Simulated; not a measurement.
# Li3Si2N: what a guessed cell relaxes into, part 3 of 4

Aim: relax a trial structure of Li3Si2N and see where it ends.

DFT PBE, scalar-relativistic, plane waves, PAW.

**8. Changing settings: ecutwfc 44.1 Ry, occupations.method tetrahedron_uncorrected, dr2_threshold 1.0e-11, width left out**

Contents of input.yaml:

```yaml
crystal:
  lattice:
    - [8.5405998288, 0.0, 0.0]
    - [-4.2702999144, 7.3963764153, 0.0]
    - [0.0, 0.0, 2.3096270373]
  atoms:
    - { symbol: Li, position: [0.5, 0.0, 0.0] }
    - { symbol: Li, position: [0.0, 0.5, 0.0] }
    - { symbol: Li, position: [0.5, 0.5, 0.0] }
    - { symbol: Si, position: [0.3333333333, 0.6666666667, 0.0] }
    - { symbol: Si, position: [0.6666666667, 0.3333333333, 0.0] }
    - { symbol: "N", position: [0.0, 0.0, 0.0], spin: 1.78 }
basis:
  ecutwfc: "44.1 Ry"
kpoints:
  mp_grid: { grid: [6, 6, 16] }
hamiltonian:
  xc: pbe
scf:
  occupations: { method: tetrahedron_uncorrected }
  convergence: { dr2_threshold: 1.0e-11 }
output:
  forces: true
  eigenvalues: true
  stress: true
magnetization:
  spin_polarized: true
relax:
  adjacent_minimum: "off"
  f_tol: 0.01
  max_steps: 80
  cell: { stress_tol: 0.05 }
```

Launch:

```bash
dft run input.yaml --threads 1 --pin off --max-ram 2560MiB --backend cpu --events-out ev --progress --plain --runs-dir out
```

Log:

```text
Warning: relax: with tetrahedron occupations the Hellmann–Feynman forces and the energy need not agree along the walk (scf.occupations.method in the input reference, under Limitations); prefer a smearing scheme for the relaxation and re-run the relaxed geometry with tetrahedron occupations for the final energies/DOS
Warning: RAYON_NUM_THREADS=1 ignored (pool sized by the plan → 1); use --threads N
Engine: dft, x86_64-unknown-linux-gnu
Pseudopotentials: kind: paw
Pseudopotential: Li, paw, valence charge 3, recommended cutoff 420 eV (normal), Li.paw
Pseudopotential: Si, paw, valence charge 4, recommended cutoff 420 eV (normal), Si.paw
Pseudopotential: N, paw, valence charge 5, recommended cutoff 420 eV (normal), N.paw
Functional definition: PBE
  parameter kappa = 0.804
  parameter beta = 0.06672455060314922
  exchange = pbe_x(kappa = kappa, mu = beta*pi^2/3)
  correlation = pbe_c(beta = beta)
Crystal: 6 atoms, lattice volume = 145.898 Å³
Basis set: ecut = 600.0110667240353 eV, 4881 PW (Γ), exchange–correlation on 144×144×40 points (8 copies of the dense FFT grid, shifted against one another)
Bands: 18, of which v1, the nominal top of the filled ones, is band 11 counted from 1 (10 counted from 0)
Symmetry: 24 space group operations
Space group: P6/mmm (ITA 191), of the structure as read, at distance tolerance 5.3e-5 Å
Magnetic group: BNS 191.233 (UNI 1463), of the structure as read, at distance tolerance 5.3e-5 Å
k-points: 63 of 576
Non-local potential: Li, projectors of the file, l = 0: 3, l = 1: 2, l = 2: 1
Non-local potential: Si, projectors of the file, l = 0: 2, l = 1: 2, l = 2: 2
Non-local potential: N, projectors of the file, l = 0: 2, l = 1: 2, l = 2: 1
PAW form: soft (Blöchl's): semilocal exchange-correlation on the pseudo side does not see the compensation charge
PAW one-centre angular grid: Li, 110 points (default); XC on 64 Gauss nodes
PAW one-centre angular grid: Si, 110 points (default); XC on 64 Gauss nodes
PAW one-centre angular grid: N, 110 points (default); XC on 64 Gauss nodes
Starting moments: Σ|m| = 1.78 μB on 1 of 6 sites
Initial wavefunctions: pseudopotential atomic-orbital guess
Functional: x = pbe(κ = 0.804, μ = 0.2195149727645171), c = pbe(β = 0.06672455060314922)
SCF iter   1: F=—  HF=-2279.987568 eV  |F-HF|=—  |Δ(HF+E_count)|=         —  Δρ=1.11e-1 (↑1.11e-1 ↓4.44e-2)  dr2=1.51e2  dr2_m=1.78e0  M=0.019 μB ∫|m|=0.058 μB  β_m=0.30  ethr=3.10e-3  ⟨swp⟩=8.1  Hψ=15715  notcnv=0
preconditioner: auto → Kerker (q_TF=auto, 1.990 Å⁻¹)  [metal: no gap  n_scr=18 (ndim 8)  ℏωp=11.6 eV  f_vac=0.000]
spin=Collinear: Kerker preconditioning applied to the charge; magnetization (m = ρ↑ − ρ↓) channel mixes plain (no charge-response kernel on spin).
SCF iter   2: F=—  HF=-2264.393786 eV  |F-HF|=—  |Δ(HF+E_count)|=    1.56e1  Δρ=2.73e-2 (↑1.87e-2 ↓2.73e-2)  dr2=1.96e1  dr2_m=1.81e-1  M=1.734 μB ∫|m|=1.736 μB  β_m=1.00  ethr=3.10e-3  ⟨swp⟩=3.9  Hψ=6673  notcnv=0  defer=230
SCF iter   3: F=—  HF=-2263.708909 eV  |F-HF|=—  |Δ(HF+E_count)|=   6.85e-1  Δρ=3.37e-2 (↑3.37e-2 ↓1.62e-2)  dr2=3.69e0  dr2_m=1.38e-1  M=1.879 μB ∫|m|=1.882 μB  β_m=1.00  ethr=3.10e-3  ⟨swp⟩=3.0  Hψ=5180  notcnv=0  defer=214
SCF iter   4: F=—  HF=-2274.601713 eV  |F-HF|=—  |Δ(HF+E_count)|=    1.09e1  Δρ=1.25e-1 (↑1.25e-1 ↓4.66e-2)  dr2=1.29e2  dr2_m=2.34e0  M=0.229 μB ∫|m|=0.234 μB  β_m=0.30  ethr=3.10e-3  ⟨swp⟩=4.3  Hψ=6933  notcnv=0  defer=181
SCF iter   5: F=—  HF=-2262.617133 eV  |F-HF|=—  |Δ(HF+E_count)|=    1.20e1  Δρ=1.16e-2 (↑1.16e-2 ↓6.83e-3)  dr2=1.72e0  dr2_m=1.19e-2  M=1.458 μB ∫|m|=1.487 μB  β_m=1.00  ethr=3.10e-3  ⟨swp⟩=3.2  Hψ=6583  notcnv=0  defer=188
SCF iter   6: F=—  HF=-2262.602057 eV  |F-HF|=—  |Δ(HF+E_count)|=   1.51e-2  Δρ=1.10e-2 (↑1.10e-2 ↓7.11e-3)  dr2=1.76e-1  dr2_m=9.82e-2  M=1.762 μB ∫|m|=1.786 μB  β_m=1.00  ethr=3.10e-3  ⟨swp⟩=2.0  Hψ=3682  notcnv=0  defer=176
SCF iter   7: F=—  HF=-2262.684731 eV  |F-HF|=—  |Δ(HF+E_count)|=   8.27e-2  Δρ=5.61e-3 (↑5.61e-3 ↓5.36e-3)  dr2=5.11e-2  dr2_m=1.01e-2  M=1.893 μB ∫|m|=1.912 μB  β_m=1.00  ethr=8.01e-4  ⟨swp⟩=2.5  Hψ=4818  notcnv=0  defer=239
SCF iter   8: F=—  HF=-2262.715326 eV  |F-HF|=—  |Δ(HF+E_count)|=   3.06e-2  Δρ=6.39e-3 (↑3.31e-3 ↓6.39e-3)  dr2=3.15e-1  dr2_m=1.22e-2  M=2.038 μB ∫|m|=2.055 μB  β_m=1.00  ethr=2.32e-4  ⟨swp⟩=1.9  Hψ=2652  notcnv=0  defer=239
SCF iter   9: F=—  HF=-2262.767785 eV  |F-HF|=—  |Δ(HF+E_count)|=   5.25e-2  Δρ=8.70e-3 (↑4.49e-3 ↓8.70e-3)  dr2=7.57e-1  dr2_m=3.14e-2  M=1.760 μB ∫|m|=1.797 μB  β_m=0.30  ethr=2.32e-4  ⟨swp⟩=2.7  Hψ=4225  notcnv=0  defer=242
SCF iter  10: F=—  HF=-2262.727039 eV  |F-HF|=—  |Δ(HF+E_count)|=   4.07e-2  Δρ=1.18e-3 (↑1.11e-3 ↓1.18e-3)  dr2=8.05e-3  dr2_m=9.35e-4  M=1.950 μB ∫|m|=1.970 μB  β_m=1.00  ethr=2.32e-4  ⟨swp⟩=2.4  Hψ=4201  notcnv=0  defer=244
SCF iter  11: F=—  HF=-2262.733200 eV  |F-HF|=—  |Δ(HF+E_count)|=   6.16e-3  Δρ=8.42e-4 (↑7.56e-4 ↓8.42e-4)  dr2=2.70e-3  dr2_m=9.79e-5  M=1.938 μB ∫|m|=1.957 μB  β_m=0.30  ethr=3.66e-5  ⟨swp⟩=2.2  Hψ=4078  notcnv=0  defer=243
SCF iter  12: F=—  HF=-2262.736788 eV  |F-HF|=—  |Δ(HF+E_count)|=   3.59e-3  Δρ=1.46e-3 (↑4.39e-4 ↓1.46e-3)  dr2=2.40e-2  dr2_m=4.82e-4  M=1.978 μB ∫|m|=1.996 μB  β_m=1.00  ethr=1.23e-5  ⟨swp⟩=2.3  Hψ=3641  notcnv=0  defer=243
SCF iter  13: F=—  HF=-2262.737378 eV  |F-HF|=—  |Δ(HF+E_count)|=   5.89e-4  Δρ=9.74e-4 (↑6.47e-4 ↓9.74e-4)  dr2=1.70e-2  dr2_m=4.66e-5  M=1.988 μB ∫|m|=2.005 μB  β_m=1.00  ethr=1.23e-5  ⟨swp⟩=1.9  Hψ=2546  notcnv=0  defer=244
SCF iter  14: F=—  HF=-2262.737167 eV  |F-HF|=—  |Δ(HF+E_count)|=   2.10e-4  Δρ=5.72e-4 (↑5.72e-4 ↓2.46e-4)  dr2=2.13e-3  dr2_m=1.06e-4  M=1.974 μB ∫|m|=1.991 μB  β_m=0.30  ethr=1.23e-5  ⟨swp⟩=1.9  Hψ=2750  notcnv=0  defer=242
Mixer restart at iter 14: flushing history
spin-set hold released at iteration 14 (site moments contracting): the magnetisation degrees of freedom join the quasi-Newton model from the next iteration; the mixer history was flushed
SCF iter  15: F=—  HF=-2262.737648 eV  |F-HF|=—  |Δ(HF+E_count)|=   4.81e-4  Δρ=5.07e-4 (↑3.59e-4 ↓5.07e-4)  dr2=1.73e-4  dr2_m=2.11e-4  M=1.961 μB ∫|m|=1.979 μB  β_m=0.38  ethr=9.69e-6  ⟨swp⟩=1.5  Hψ=2178  notcnv=0  defer=242
SCF iter  16: F=—  HF=-2262.738030 eV  |F-HF|=—  |Δ(HF+E_count)|=   3.82e-4  Δρ=3.37e-4 (↑2.79e-4 ↓3.37e-4)  dr2=3.40e-5  dr2_m=1.21e-4  M=1.960 μB ∫|m|=1.978 μB  β_m=0.56  ethr=7.86e-7  ⟨swp⟩=2.1  Hψ=3561  notcnv=0  defer=242
SCF iter  17: F=—  HF=-2262.738363 eV  |F-HF|=—  |Δ(HF+E_count)|=   3.34e-4  Δρ=2.62e-4 (↑1.09e-4 ↓2.62e-4)  dr2=1.85e-4  dr2_m=4.27e-5  M=1.952 μB ∫|m|=1.970 μB  β_m=0.84  ethr=1.55e-7  ⟨swp⟩=2.8  Hψ=4006  notcnv=0  defer=243
SCF iter  18: F=—  HF=-2262.738390 eV  |F-HF|=—  |Δ(HF+E_count)|=   2.63e-5  Δρ=5.09e-5 (↑2.39e-5 ↓5.09e-5)  dr2=4.47e-5  dr2_m=3.66e-7  M=1.950 μB ∫|m|=1.969 μB  β_m=0.84  ethr=1.55e-7  ⟨swp⟩=2.5  Hψ=3814  notcnv=0  defer=243
SCF iter  19: F=—  HF=-2262.738353 eV  |F-HF|=—  |Δ(HF+E_count)|=   3.69e-5  Δρ=8.71e-6 (↑6.07e-6 ↓8.71e-6)  dr2=1.21e-6  dr2_m=1.24e-8  M=1.952 μB ∫|m|=1.970 μB  β_m=0.92  ethr=1.55e-7  ⟨swp⟩=1.8  Hψ=2391  notcnv=0  defer=242
SCF iter  20: F=—  HF=-2262.738333 eV  |F-HF|=—  |Δ(HF+E_count)|=   1.95e-5  Δρ=3.24e-6 (↑2.66e-6 ↓3.24e-6)  dr2=8.76e-8  dr2_m=4.74e-9  M=1.952 μB ∫|m|=1.970 μB  β_m=0.96  ethr=5.52e-9  ⟨swp⟩=2.4  Hψ=3315  notcnv=0  defer=242
SCF iter  21: F=—  HF=-2262.738334 eV  |F-HF|=—  |Δ(HF+E_count)|=   1.50e-7  Δρ=9.53e-7 (↑9.53e-7 ↓5.93e-7)  dr2=2.68e-9  dr2_m=5.55e-10  M=1.952 μB ∫|m|=1.970 μB  β_m=0.98  ethr=3.98e-10  ⟨swp⟩=2.9  Hψ=3960  notcnv=0  defer=242
SCF iter  22: F=—  HF=-2262.738334 eV  |F-HF|=—  |Δ(HF+E_count)|=   6.51e-9  Δρ=4.03e-7 (↑2.17e-7 ↓4.03e-7)  dr2=8.11e-10  dr2_m=8.19e-11  M=1.952 μB ∫|m|=1.971 μB  β_m=0.99  ethr=1.22e-11  ⟨swp⟩=3.2  Hψ=4194  notcnv=0  defer=243
SCF iter  23: F=—  HF=-2262.738334 eV  |F-HF|=—  |Δ(HF+E_count)|=  2.03e-10  Δρ=1.44e-7 (↑4.54e-8 ↓1.44e-7)  dr2=1.61e-10  dr2_m=6.81e-12  M=1.952 μB ∫|m|=1.971 μB  β_m=1.00  ethr=3.68e-12  ⟨swp⟩=2.8  Hψ=3531  notcnv=0  defer=242
iter 24 did not close the SCF: its close was put off until two iterations running show no level that it waits for move by more than its bar (scf_convergence_deferred on its scf_iter line)
SCF iter  24: F=-2262.738334 eV  HF=-2262.738334 eV  |F-HF|=1.82e-12  |Δ(HF+E_count)|=  4.55e-11  Δρ=2.70e-8 (↑1.36e-8 ↓2.70e-8)  dr2=4.86e-12  dr2_m=3.49e-13  M=1.952 μB ∫|m|=1.971 μB  β_m=1.00  ethr=1.00e-12  ⟨swp⟩=4.0  Hψ=9323  notcnv=0
iter 25 did not close the SCF: its close was put off until two iterations running show no level that it waits for move by more than its bar (scf_convergence_deferred on its scf_iter line)
SCF iter  25: F=-2262.738334 eV  HF=-2262.738334 eV  |F-HF|=1.36e-12  |Δ(HF+E_count)|=  2.73e-12  Δρ=1.17e-8 (↑8.80e-9 ↓1.17e-8)  dr2=1.95e-12  dr2_m=3.78e-14  M=1.952 μB ∫|m|=1.971 μB  β_m=0.95  ethr=1.00e-12  ⟨swp⟩=3.2  Hψ=7587  notcnv=0
SCF iter  26: F=-2262.738334 eV  HF=-2262.738334 eV  |F-HF|=0.00e0  |Δ(HF+E_count)|=    0.00e0  Δρ=1.59e-9 (↑1.59e-9 ↓1.21e-9)  dr2=4.19e-15  dr2_m=1.24e-15  M=1.952 μB ∫|m|=1.971 μB  ethr=1.00e-12  ⟨swp⟩=3.0  Hψ=6743  notcnv=0
SCF 1 converged in 26 iterations: F = -2262.738334 eV  dr2 = 4.19e-15
relax step   1: F+E_penalty+E_count = -2262.73833357 eV  Δ(F+E_penalty+E_count) = +0.000e0 eV  max|allowed force component| = 1.850e-17 eV/Å  Δτ_max = 0.0000 Å  P = +1.659 GPa  Ω = 145.898 Å³  (26 SCF iters, accepted)
[... 26 lines left out ...]
relax step   2: F+E_penalty+E_count = -2262.81180395 eV  Δ(F+E_penalty+E_count) = -7.347e-2 eV  max|allowed force component| = 2.313e-17 eV/Å  Δτ_max = 0.0000 Å  P = +1.202 GPa  Ω = 149.314 Å³  energy of the carried Pulay correction = -4.611e-5 eV  (15 SCF iters, accepted)
[... 26 lines left out ...]
relax step   3: F+E_penalty+E_count = -2262.90417608 eV  Δ(F+E_penalty+E_count) = -9.237e-2 eV  max|allowed force component| = 1.156e-17 eV/Å  Δτ_max = 0.0000 Å  P = +0.111 GPa  Ω = 158.594 Å³  energy of the carried Pulay correction = -1.691e-4 eV  (18 SCF iters, accepted)
[... 17 lines left out ...]
relax step   4: F+E_penalty+E_count = -2262.90440489 eV  Δ(F+E_penalty+E_count) = -2.288e-4 eV  max|allowed force component| = 1.947e-17 eV/Å  Δτ_max = 0.0000 Å  P = -0.035 GPa  Ω = 159.626 Å³  energy of the carried Pulay correction = -1.833e-4 eV  (11 SCF iters, accepted)
[... 14 lines left out ...]
relax step   5: F+E_penalty+E_count = -2262.90446221 eV  Δ(F+E_penalty+E_count) = -5.732e-5 eV  max|allowed force component| = 1.850e-17 eV/Å  Δτ_max = 0.0000 Å  P = -0.002 GPa  Ω = 159.466 Å³  energy of the carried Pulay correction = -1.815e-4 eV  (9 SCF iters, accepted)
[... 14 lines left out ...]
relax step   6: F+E_penalty+E_count = -2262.90466055 eV  Δ(F+E_penalty+E_count) = -1.983e-4 eV  max|allowed force component| = 1.850e-17 eV/Å  Δτ_max = 0.0000 Å  P = -0.002 GPa  Ω = 159.466 Å³  stress off target by 1.22e-2 GPa  SCF on the basis re-selected at this cell (its energy is not comparable with the rows above)  (10 SCF iters)
basis re-selected at this cell: Δ(F+E_penalty+E_count) = -1.983e-4 eV, ΔP = +0.000 GPa vs the last step (what re-selecting the basis moved, of the pressure what is left beyond the Pulay correction that the steps carried, after the strain that the cell walked since its last selection, with what the two solves' SCF thresholds leave and, on support functions, any second-order correction that the steps lacked; it is no measure of the basis error at this ecutwfc). This SCF's stress stands 1.22e-2 GPa from its target on what of the cell is left free (relax.cell.stress_tol is 5.00e-2 GPa) and its largest allowed force component is 1.85e-17 eV/Å (relax.f_tol is 1.00e-2 eV/Å): within both
SCF converged after 10 iterations
Magnetization: 2.3286 μB (12.1643 up, 9.8357 down)
Absolute magnetization: 2.3307 μB (∫|ρ↑−ρ↓|, with the PAW one-centre terms)
Spin contamination: 0.0541 ħ² per cell (⟨S²⟩ above its minimum at these occupations)
Per-site moments (μB) at R_I (Å): [(0.0026994486538644306, 1.0195304960117921), (0.002699448653864076, 1.0195304960117921), (0.002699448653864044, 1.0195304960117921), (0.011316880681015546, 1.0195304960117921), (0.011316880681015483, 1.0195304960117921), (1.8955682383897017, 1.0195304960117921)]
Free energy (F): -2262.904661 eV
Harris-Foulkes:  -2262.904661 eV  (|F-HF|=9.09e-13)
Internal energy: -2262.904642 eV  (E = F + TS)
E sigma→0 (E₀):  -2262.904661 eV
Entropy (-TS):   -0.000018 eV (-0.003 meV/atom)
Fermi energy:    0.899536 eV
--- Per-component energies (eV) ---
  E_band       = -333.353448
  E_kinetic    = 260.068489
  E_local      = -900.173454  (includes V_loc(G=0)·N_el)
  E_nonlocal   = 1.517094
  E_hartree    = 283.811795
  E_xc         = -196.169624
  E_vxc        = -202.202414  (∫ρ·V_xc dr)
  E_paw        = -1213.915490  (= ΣΔE_a)
  E_vpaw       = -60.186647  (= ΣTr[D̂ρ^β])
  E_aug_tail   = -0.000109  (compensation charges beyond the density's cutoff)
  E_ewald      = -498.043344
  E_smearing   = -0.000018  (= −TS)
  E_closure    = 0.000000  (closes the sum)
  Σ components = -2262.904661   (vs F -2262.904661, Δ=0.00e0)
--- Forces (eV/Å), atoms counted from 1 ---
  atom   1  Li     0.00000000     0.00000000     0.00000000
  atom   2  Li     0.00000000     0.00000000     0.00000000
  atom   3  Li    -0.00000000     0.00000000     0.00000000
  atom   4  Si     0.00000000    -0.00000000     0.00000000
  atom   5  Si     0.00000000     0.00000000     0.00000000
  atom   6  N      0.00000000    -0.00000000     0.00000000
  max |Σ_I F_I| component: 3.47e-18 eV/Å
--- Stress (GPa, compression-positive) ---
       -0.009446       0.000000       0.000000
        0.000000      -0.009446       0.000000
        0.000000       0.000000       0.012250
  P = ⅓ Tr σ = -0.0022 GPa (-0.022 kbar)
--- Band table (eV; the first three rows and the last of 126) ---
  k-point 0 ↑: bands = ["-45.9923", "-45.9921", "-45.9921", "-13.7090", "-8.1661", "-8.1387", "-2.4231", "-2.4231", "-1.7987", "-1.7987", "-1.4713", "-1.4713", "1.7746", "2.3635", "3.0835", "3.0835", "5.1634", "5.1634"]
  k-point 1 ↑: bands = ["-45.9902", "-45.9901", "-45.9901", "-13.6636", "-8.0757", "-8.0467", "-2.3805", "-2.3805", "-1.7202", "-1.7202", "-1.3878", "-1.3878", "1.5680", "2.4425", "3.1722", "3.1722", "5.2143", "5.2143"]
  k-point 2 ↑: bands = ["-45.9844", "-45.9843", "-45.9843", "-13.5309", "-7.8050", "-7.7712", "-2.2588", "-2.2588", "-1.4855", "-1.4855", "-1.1360", "-1.1360", "1.0170", "2.6568", "3.4379", "3.4379", "5.3573", "5.3573"]
  k-point 62 ↓: bands = ["-45.9371", "-45.9371", "-45.9371", "-8.6164", "-2.4421", "-2.4421", "-2.4358", "-2.4358", "-1.0799", "2.6922", "2.6922", "2.6963", "2.9810", "3.0348", "3.0823", "3.0823", "3.4900", "3.4900"]
--- Relaxed structure (5 steps of the walk, 5 accepted, 1 SCFs on fresh bases) ---
  F+E_penalty+E_count = -2262.90466055 eV   max|allowed force component| = 1.850e-17 eV/Å   (the final SCF, on the basis selected at the relaxed cell)
  cell:  # Å, volume = 159.4659 Å³
    - [8.631385709361147, 4.1008928939584024e-34, 0.0]
    - [-4.315692854680574, 7.474999294168722, 0.0]
    - [0.0, 0.0, 2.4715890812407078]
  atoms:
    - { symbol: Li, position: [0.5, -5.736679923363054e-35, 0.0] }
    - { symbol: Li, position: [-2.7755575615628914e-17, 0.49999999999999994, 0.0] }
    - { symbol: Li, position: [0.5, 0.49999999999999994, 0.0] }
    - { symbol: Si, position: [0.3333333333333333, 0.6666666666666667, 0.0] }
    - { symbol: Si, position: [0.6666666666666667, 0.3333333333333333, 0.0] }
    - { symbol: N, position: [1.0472446961566638e-34, 7.39123063412025e-35, 0.0] }
```

Wall time 82 s (1 thread of AMD EPYC 9R45 (Zen 5), shared host); peak memory 0.9 GiB.

```csv
run,ending,energy change,pressure (GPa),gap (eV),abs. moment (μB),force (eV/Å),cycles,time
step 7,converged,0,0.0,0.00,2.19,0.00,-,66 s
variant,converged,+4.0 meV/atom (σ→0),0.0,0.00,2.33,0.00,89,82 s
```

Changing the cutoff, smearing and convergence setting moves the energy by +4.0 meV/atom (σ→0 values), and the absolute moment goes from 2.19 to 2.33 μB and the final volume goes from 158.12 to 159.47 Å³. More than one kind of setting changed, and this run alone doesn't tell their shares apart.

(Part 3 of 4 ends here.)
